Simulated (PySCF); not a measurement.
# CH₆N₂Si₂: core binding energies at several levels of theory, part 2 of 4

PySCF 2.14.0. Atoms count from 0. Earlier steps stand in the parts before.

### 5 X-ray photoelectron lines: PBE0, X2C

What the job is given:

```
{"job": {"kind": "xps", "xc": "PBE0"}, "charge": 0, "multiplicity": 1}
N      3.091082    -1.482728    -0.103997
C      2.288060    -0.729468     0.261194
Si     0.972367     0.486601     0.801950
N     -0.255152     0.664669    -0.394408
Si    -1.712793    -0.284192    -0.595667
H      1.690555     1.769016     1.028107
H      0.389755    -0.068826     2.050153
H     -0.027530     1.296458    -1.159023
H     -1.629327    -1.212957    -1.763496
H     -2.891700     0.610335    -0.798727
H     -1.876821    -1.074421     0.658136
```

With the program's defaults for keys left out, this is: delta-SCF UKS PBE0, pcX-2 on the ionised atom, pcseg-1 elsewhere, spin-free X2C.

Standard output:

```text
ground state, core basis on atom 0 (N), 139 functions
  cycle   1  E = -730.90407113  |g| = 4.71e-01
  cycle   2  E = -730.77087478  |g| = 9.05e-01
  cycle   3  E = -730.95168794  |g| = 1.56e-01
  cycle   4  E = -730.95618674  |g| = 5.83e-02
  cycle   5  E = -730.95691847  |g| = 1.21e-02
  cycle   6  E = -730.95695591  |g| = 1.58e-03
  cycle   7  E = -730.95695790  |g| = 2.61e-04
  E(ground) = -730.95681958 Eh
hole in N 1s of atom 0
  cycle   1  E = -715.38586134  |g| = 1.85e+00
  cycle   2  E = -711.92937167  |g| = 2.71e+00
  cycle   3  E = -715.70905510  |g| = 7.59e-01
  cycle   4  E = -715.91112330  |g| = 6.44e-01
  cycle   5  E = -716.07270173  |g| = 1.59e-01
  cycle   6  E = -716.08197071  |g| = 2.41e-02
  cycle   7  E = -716.08229824  |g| = 1.75e-02
  cycle   8  E = -716.08247459  |g| = 6.27e-03
  cycle   9  E = -716.08252312  |g| = 2.92e-03
  cycle  10  E = -716.08254970  |g| = 1.24e-03
  cycle  11  E = -716.08255477  |g| = 3.89e-04
  E(ion) = -716.08237403 Eh   <S^2> = 0.7900   hole on atom = 1.000   binding energy = 404.754 eV
ground state, core basis on atom 1 (C), 139 functions
  cycle   1  E = -730.94897200  |g| = 6.97e-02
  cycle   2  E = -730.94722873  |g| = 9.79e-02
  cycle   3  E = -730.94902183  |g| = 3.69e-02
  cycle   4  E = -730.94931862  |g| = 1.06e-03
  cycle   5  E = -730.94931843  |g| = 3.40e-04
  E(ground) = -730.94909968 Eh
hole in C 1s of atom 1
  cycle   1  E = -719.70517811  |g| = 1.50e+00
  cycle   2  E = -714.23391121  |g| = 2.58e+00
  cycle   3  E = -716.14146792  |g| = 1.65e+00
  cycle   4  E = -719.90061438  |g| = 9.00e-01
  cycle   5  E = -720.05448559  |g| = 4.82e-01
  cycle   6  E = -720.22560443  |g| = 1.85e-01
  cycle   7  E = -720.23946612  |g| = 1.05e-01
  cycle   8  E = -720.24502032  |g| = 1.43e-02
  cycle   9  E = -720.24525111  |g| = 8.45e-03
  cycle  10  E = -720.24538342  |g| = 4.03e-03
  cycle  11  E = -720.24544140  |g| = 2.10e-03
  cycle  12  E = -720.24545365  |g| = 1.47e-03
  cycle  13  E = -720.24545750  |g| = 4.37e-04
  E(ion) = -720.24520092 Eh   <S^2> = 0.8007   hole on atom = 1.000   binding energy = 291.268 eV
ground state, core basis on atom 2 (Si), 150 functions
  cycle   1  E = -731.01535879  |g| = 2.10e-01
  cycle   2  E = -731.01546504  |g| = 3.42e-02
  cycle   3  E = -731.01545181  |g| = 2.97e-02
  cycle   4  E = -731.01555997  |g| = 1.70e-02
  cycle   5  E = -731.01562381  |g| = 1.41e-03
  cycle   6  E = -731.01562386  |g| = 4.06e-04
  E(ground) = -731.01560426 Eh
hole in Si 1s of atom 2
  cycle   1  E = -662.10953643  |g| = 4.38e+00
  cycle   2  E = -662.37150360  |g| = 1.97e+00
  cycle   3  E = -662.61147385  |g| = 1.09e+00
  cycle   4  E = -663.01798876  |g| = 6.01e-01
  cycle   5  E = -663.17115099  |g| = 1.37e-01
  cycle   6  E = -663.17934866  |g| = 4.44e-02
  cycle   7  E = -663.18014453  |g| = 1.33e-02
  cycle   8  E = -663.18023035  |g| = 1.92e-03
  cycle   9  E = -663.18023357  |g| = 4.04e-04
  E(ion) = -663.18022466 Eh   <S^2> = 0.7517   hole on atom = 1.000   binding energy = 1845.895 eV
hole in Si 2p of atom 2
  cycle   1  E = -726.72228906  |g| = 1.22e+00
  cycle   2  E = -726.62780629  |g| = 1.06e+00
  cycle   3  E = -726.87459771  |g| = 6.15e-01
  cycle   4  E = -727.03689334  |g| = 1.44e-01
  cycle   5  E = -727.04509500  |g| = 4.56e-02
  cycle   6  E = -727.04596336  |g| = 1.83e-02
  cycle   7  E = -727.04611874  |g| = 2.95e-03
  cycle   8  E = -727.04612378  |g| = 6.67e-04
  cycle   9  E = -727.04612317  |g| = 2.51e-04
  E(ion) = -727.04610755 Eh   <S^2> = 0.7523   hole on atom = 1.002   binding energy = 108.016 eV
  2p3/2 = 107.787 eV   2p1/2 = 108.404 eV
ground state, core basis on atom 3 (N), 139 functions
  cycle   1  E = -730.95871744  |g| = 7.38e-02
  cycle   2  E = -730.95865630  |g| = 2.74e-02
  cycle   3  E = -730.95860754  |g| = 3.19e-02
  cycle   4  E = -730.95881990  |g| = 1.96e-03
  cycle   5  E = -730.95882079  |g| = 1.10e-03
  cycle   6  E = -730.95882126  |g| = 1.06e-04
  E(ground) = -730.95864479 Eh
hole in N 1s of atom 3
  cycle   1  E = -715.38702609  |g| = 1.88e+00
  cycle   2  E = -714.95507599  |g| = 1.93e+00
  cycle   3  E = -716.05681037  |g| = 3.31e-01
  cycle   4  E = -716.04982063  |g| = 3.28e-01
  cycle   5  E = -716.09813794  |g| = 4.94e-02
  cycle   6  E = -716.09917730  |g| = 6.81e-03
  cycle   7  E = -716.09920479  |g| = 2.00e-03
  cycle   8  E = -716.09920871  |g| = 5.83e-04
  cycle   9  E = -716.09920848  |g| = 1.88e-04
  E(ion) = -716.09907512 Eh   <S^2> = 0.7607   hole on atom = 1.000   binding energy = 404.349 eV
ground state, core basis on atom 4 (Si), 150 functions
  cycle   1  E = -731.01338622  |g| = 2.11e-01
  cycle   2  E = -731.01326132  |g| = 5.10e-02
  cycle   3  E = -731.01300180  |g| = 5.82e-02
  cycle   4  E = -731.01370648  |g| = 7.59e-03
  cycle   5  E = -731.01371690  |g| = 1.71e-03
  cycle   6  E = -731.01371741  |g| = 3.89e-04
  E(ground) = -731.01360787 Eh
hole in Si 1s of atom 4
  cycle   1  E = -662.13270520  |g| = 4.38e+00
  cycle   2  E = -662.64421650  |g| = 1.83e+00
  cycle   3  E = -663.10011808  |g| = 4.66e-01
  cycle   4  E = -663.17783764  |g| = 2.32e-01
  cycle   5  E = -663.19751898  |g| = 1.09e-01
  cycle   6  E = -663.20251037  |g| = 3.40e-02
  cycle   7  E = -663.20301561  |g| = 6.34e-03
  cycle   8  E = -663.20303393  |g| = 7.43e-04
  cycle   9  E = -663.20303542  |g| = 1.72e-04
  E(ion) = -663.20291881 Eh   <S^2> = 0.7518   hole on atom = 1.000   binding energy = 1845.223 eV
hole in Si 2p of atom 4
  cycle   1  E = -726.74424183  |g| = 1.22e+00
  cycle   2  E = -726.83963020  |g| = 8.59e-01
  cycle   3  E = -727.05443875  |g| = 1.50e-01
  cycle   4  E = -727.06084055  |g| = 1.06e-01
  cycle   5  E = -727.06483126  |g| = 4.48e-02
  cycle   6  E = -727.06564162  |g| = 1.68e-02
  cycle   7  E = -727.06577113  |g| = 1.16e-03
  cycle   8  E = -727.06577187  |g| = 3.75e-04
  E(ion) = -727.06563880 Eh   <S^2> = 0.7524   hole on atom = 1.002   binding energy = 107.430 eV
  2p3/2 = 107.200 eV   2p1/2 = 107.816 eV
```

It took 32 s on 1 thread of Intel Xeon 6975P-C, shared host; peak memory 0.63 GiB.

Binding energies by hole, beside the orbital energy of the ground state; the difference holds orbital relaxation and, for a density functional, its self-interaction error:

```tsv
hole	stands for	environment	ΔSCF (eV; 2p as the shell's mean)	−ε (eV)	⟨S²⟩
N1s on N0	N0	nitrile nitrogen	404.75	391.8	0.790
C1s on C1	C1	nitrile carbon	291.27	279.0	0.801
Si1s on Si2	Si2	silicon bonded to C, N, 2 H	1845.89	1808.0	0.752
Si2p on Si2	Si2	silicon bonded to C, N, 2 H	107.99	100.8	0.752
N1s on N3	N3	nitrogen bonded to 2 Si, H	404.35	391.8	0.761
Si1s on Si4	Si4	silicon bonded to N, 3 H	1845.22	1807.3	0.752
Si2p on Si4	Si4	silicon bonded to N, 3 H	107.41	100.2	0.752
```

With the spin-orbit splitting: Si2 2p3/2 107.79, 2p1/2 108.40 eV; Si4 2p3/2 107.20, 2p1/2 107.82 eV. The table gives each 2p level as the mean over the whole 2p shell (two parts 2p3/2, one part 2p1/2), which differs a little from the single hole in the log.

### 6 X-ray photoelectron lines: PBE, X2C

Settings changed since step 5:

```diff
@@ -1,2 +1,2 @@
-{"job": {"kind": "xps", "xc": "PBE0"}, "charge": 0, "multiplicity": 1}
+{"job": {"kind": "xps", "xc": "PBE"}, "charge": 0, "multiplicity": 1}
 N      3.091082    -1.482728    -0.103997
```

Method: delta-SCF UKS PBE, pcX-2 on the ionised atom, pcseg-1 elsewhere, spin-free X2C.

Standard output:

```text
ground state, core basis on atom 0 (N), 139 functions
  cycle   1  E = -730.82761964  |g| = 5.57e-01
  cycle   2  E = -730.50363760  |g| = 1.29e+00
  cycle   3  E = -730.87165264  |g| = 3.53e-01
  cycle   4  E = -730.89689261  |g| = 1.07e-01
  cycle   5  E = -730.89942421  |g| = 2.93e-02
  cycle   6  E = -730.89965659  |g| = 4.71e-03
  cycle   7  E = -730.89966346  |g| = 9.26e-04
  cycle   8  E = -730.89966357  |g| = 2.18e-04
  E(ground) = -730.89945250 Eh
hole in N 1s of atom 0
  cycle   1  E = -715.34509030  |g| = 1.86e+00
  cycle   2  E = -710.12820213  |g| = 2.92e+00
  cycle   3  E = -713.95730234  |g| = 1.44e+00
  cycle   4  E = -715.97610314  |g| = 3.69e-01
  cycle   5  E = -715.95031587  |g| = 4.15e-01
  cycle   6  E = -716.03881821  |g| = 8.20e-02
  cycle   7  E = -716.04149721  |g| = 6.97e-02
  cycle   8  E = -716.04342660  |g| = 9.08e-03
  cycle   9  E = -716.04346931  |g| = 3.09e-03
  cycle  10  E = -716.04347585  |g| = 9.89e-04
  cycle  11  E = -716.04347681  |g| = 3.22e-04
  E(ion) = -716.04322870 Eh   <S^2> = 0.7775   hole on atom = 1.000   binding energy = 404.258 eV
ground state, core basis on atom 1 (C), 139 functions
  cycle   1  E = -730.89123843  |g| = 8.69e-02
  cycle   2  E = -730.88457966  |g| = 1.80e-01
  cycle   3  E = -730.89097774  |g| = 6.01e-02
  cycle   4  E = -730.89177690  |g| = 5.90e-03
  cycle   5  E = -730.89178620  |g| = 1.41e-03
  cycle   6  E = -730.89178632  |g| = 4.27e-04
  E(ground) = -730.89147087 Eh
hole in C 1s of atom 1
  cycle   1  E = -719.66279239  |g| = 1.52e+00
  cycle   2  E = -713.32298972  |g| = 2.85e+00
  cycle   3  E = -715.64209708  |g| = 1.77e+00
  cycle   4  E = -719.60559762  |g| = 1.18e+00
  cycle   5  E = -715.66262809  |g| = 1.89e+00
  cycle   6  E = -719.67175026  |g| = 7.99e-01
  cycle   7  E = -719.23242635  |g| = 9.43e-01
  cycle   8  E = -720.18009188  |g| = 2.36e-01
  cycle   9  E = -720.20316019  |g| = 8.96e-02
  cycle  10  E = -720.20687604  |g| = 3.48e-02
  cycle  11  E = -720.20740562  |g| = 9.53e-03
  cycle  12  E = -720.20748362  |g| = 4.02e-03
  cycle  13  E = -720.20749524  |g| = 2.37e-03
  cycle  14  E = -720.20749980  |g| = 4.75e-04
  E(ion) = -720.20715543 Eh   <S^2> = 0.7769   hole on atom = 1.000   binding energy = 290.735 eV
ground state, core basis on atom 2 (Si), 150 functions
  cycle   1  E = -730.95852995  |g| = 2.69e-01
  cycle   2  E = -730.95852171  |g| = 5.36e-02
  cycle   3  E = -730.95835661  |g| = 5.25e-02
  cycle   4  E = -730.95861581  |g| = 3.60e-02
  cycle   5  E = -730.95889371  |g| = 6.56e-03
  cycle   6  E = -730.95890253  |g| = 1.77e-03
  cycle   7  E = -730.95890231  |g| = 1.59e-04
  E(ground) = -730.95884383 Eh
hole in Si 1s of atom 2
  cycle   1  E = -662.08855674  |g| = 4.42e+00
  cycle   2  E = -660.88306476  |g| = 2.81e+00
  cycle   3  E = -661.05139672  |g| = 1.93e+00
  cycle   4  E = -662.63848229  |g| = 1.05e+00
  cycle   5  E = -663.05796615  |g| = 4.78e-01
  cycle   6  E = -663.16223377  |g| = 1.25e-01
  cycle   7  E = -663.16729682  |g| = 7.05e-02
  cycle   8  E = -663.16961043  |g| = 1.14e-02
  cycle   9  E = -663.16968572  |g| = 3.24e-03
  cycle  10  E = -663.16969108  |g| = 9.36e-04
  cycle  11  E = -663.16969199  |g| = 3.20e-04
  E(ion) = -663.16964647 Eh   <S^2> = 0.7514   hole on atom = 1.000   binding energy = 1844.638 eV
hole in Si 2p of atom 2
  cycle   1  E = -726.67704048  |g| = 1.23e+00
  cycle   2  E = -725.86639495  |g| = 1.64e+00
  cycle   3  E = -726.46397577  |g| = 1.06e+00
  cycle   4  E = -726.96017894  |g| = 3.14e-01
  cycle   5  E = -726.99684725  |g| = 1.25e-01
  cycle   6  E = -727.00319006  |g| = 6.01e-02
  cycle   7  E = -727.00484004  |g| = 1.66e-02
  cycle   8  E = -727.00497010  |g| = 4.89e-03
  cycle   9  E = -727.00498071  |g| = 7.96e-04
  cycle  10  E = -727.00498275  |g| = 1.38e-04
  E(ion) = -727.00492727 Eh   <S^2> = 0.7515   hole on atom = 1.002   binding energy = 107.592 eV
  2p3/2 = 107.358 eV   2p1/2 = 107.982 eV
ground state, core basis on atom 3 (N), 139 functions
  cycle   1  E = -730.90102249  |g| = 9.28e-02
  cycle   2  E = -730.90063047  |g| = 5.01e-02
  cycle   3  E = -730.90023650  |g| = 6.69e-02
  cycle   4  E = -730.90119630  |g| = 7.35e-03
  cycle   5  E = -730.90120226  |g| = 5.15e-03
  cycle   6  E = -730.90120828  |g| = 4.29e-04
  E(ground) = -730.90094222 Eh
hole in N 1s of atom 3
  cycle   1  E = -715.34040833  |g| = 1.89e+00
  cycle   2  E = -713.07403095  |g| = 2.67e+00
  cycle   3  E = -715.45954841  |g| = 1.11e+00
  cycle   4  E = -715.63265840  |g| = 9.42e-01
  cycle   5  E = -716.02073062  |g| = 2.53e-01
  cycle   6  E = -716.05240474  |g| = 5.19e-02
  cycle   7  E = -716.05397147  |g| = 1.44e-02
  cycle   8  E = -716.05408302  |g| = 2.70e-03
  cycle   9  E = -716.05408901  |g| = 8.68e-04
  cycle  10  E = -716.05409010  |g| = 2.54e-04
  E(ion) = -716.05388811 Eh   <S^2> = 0.7587   hole on atom = 1.000   binding energy = 404.009 eV
ground state, core basis on atom 4 (Si), 150 functions
  cycle   1  E = -730.95665702  |g| = 2.70e-01
  cycle   2  E = -730.95617948  |g| = 7.33e-02
  cycle   3  E = -730.95454959  |g| = 1.09e-01
  cycle   4  E = -730.95696097  |g| = 2.35e-02
  cycle   5  E = -730.95703755  |g| = 1.32e-02
  cycle   6  E = -730.95707861  |g| = 1.32e-03
  cycle   7  E = -730.95707741  |g| = 1.25e-04
  E(ground) = -730.95692758 Eh
hole in Si 1s of atom 4
  cycle   1  E = -662.10929845  |g| = 4.41e+00
  cycle   2  E = -659.79519915  |g| = 2.77e+00
  cycle   3  E = -652.67848035  |g| = 3.17e+00
  cycle   4  E = -662.67805888  |g| = 9.77e-01
  cycle   5  E = -662.54522336  |g| = 1.16e+00
  cycle   6  E = -663.13975658  |g| = 3.06e-01
  cycle   7  E = -663.18359985  |g| = 9.36e-02
  cycle   8  E = -663.18534738  |g| = 9.06e-02
  cycle   9  E = -663.18907861  |g| = 2.11e-02
  cycle  10  E = -663.18930471  |g| = 4.01e-03
  cycle  11  E = -663.18931554  |g| = 8.92e-04
  cycle  12  E = -663.18931688  |g| = 3.39e-04
  E(ion) = -663.18916727 Eh   <S^2> = 0.7514   hole on atom = 1.000   binding energy = 1844.055 eV
hole in Si 2p of atom 4
  cycle   1  E = -726.69649027  |g| = 1.23e+00
  cycle   2  E = -724.38763551  |g| = 1.81e+00
  cycle   3  E = -725.53007338  |g| = 1.58e+00
  cycle   4  E = -726.91964053  |g| = 4.00e-01
  cycle   5  E = -726.96452080  |g| = 3.39e-01
  cycle   6  E = -727.01415122  |g| = 1.20e-01
  cycle   7  E = -727.01646055  |g| = 1.01e-01
  cycle   8  E = -727.02129513  |g| = 1.50e-02
  cycle   9  E = -727.02143565  |g| = 2.45e-03
  cycle  10  E = -727.02143900  |g| = 6.15e-04
  cycle  11  E = -727.02143869  |g| = 1.32e-04
  E(ion) = -727.02126758 Eh   <S^2> = 0.7515   hole on atom = 1.002   binding energy = 107.095 eV
  2p3/2 = 106.857 eV   2p1/2 = 107.481 eV
```

It took 17 s on 1 thread of Intel Xeon 6975P-C, shared host; peak memory 0.56 GiB.

Binding energies by hole, beside the orbital energy of the ground state; the difference holds orbital relaxation and, for a density functional, its self-interaction error:

```tsv
hole	stands for	environment	ΔSCF (eV; 2p as the shell's mean)	−ε (eV)	⟨S²⟩
N1s on N0	N0	nitrile nitrogen	404.26	380.8	0.777
C1s on C1	C1	nitrile carbon	290.74	269.6	0.777
Si1s on Si2	Si2	silicon bonded to C, N, 2 H	1844.64	1784.7	0.751
Si2p on Si2	Si2	silicon bonded to C, N, 2 H	107.57	95.2	0.752
N1s on N3	N3	nitrogen bonded to 2 Si, H	404.01	381.0	0.759
Si1s on Si4	Si4	silicon bonded to N, 3 H	1844.05	1784.1	0.751
Si2p on Si4	Si4	silicon bonded to N, 3 H	107.06	94.7	0.752
```

With the spin-orbit splitting: Si2 2p3/2 107.36, 2p1/2 107.98 eV; Si4 2p3/2 106.86, 2p1/2 107.48 eV. The table gives each 2p level as the mean over the whole 2p shell (two parts 2p3/2, one part 2p1/2), which differs a little from the single hole in the log.

[end of part 2 of 4]
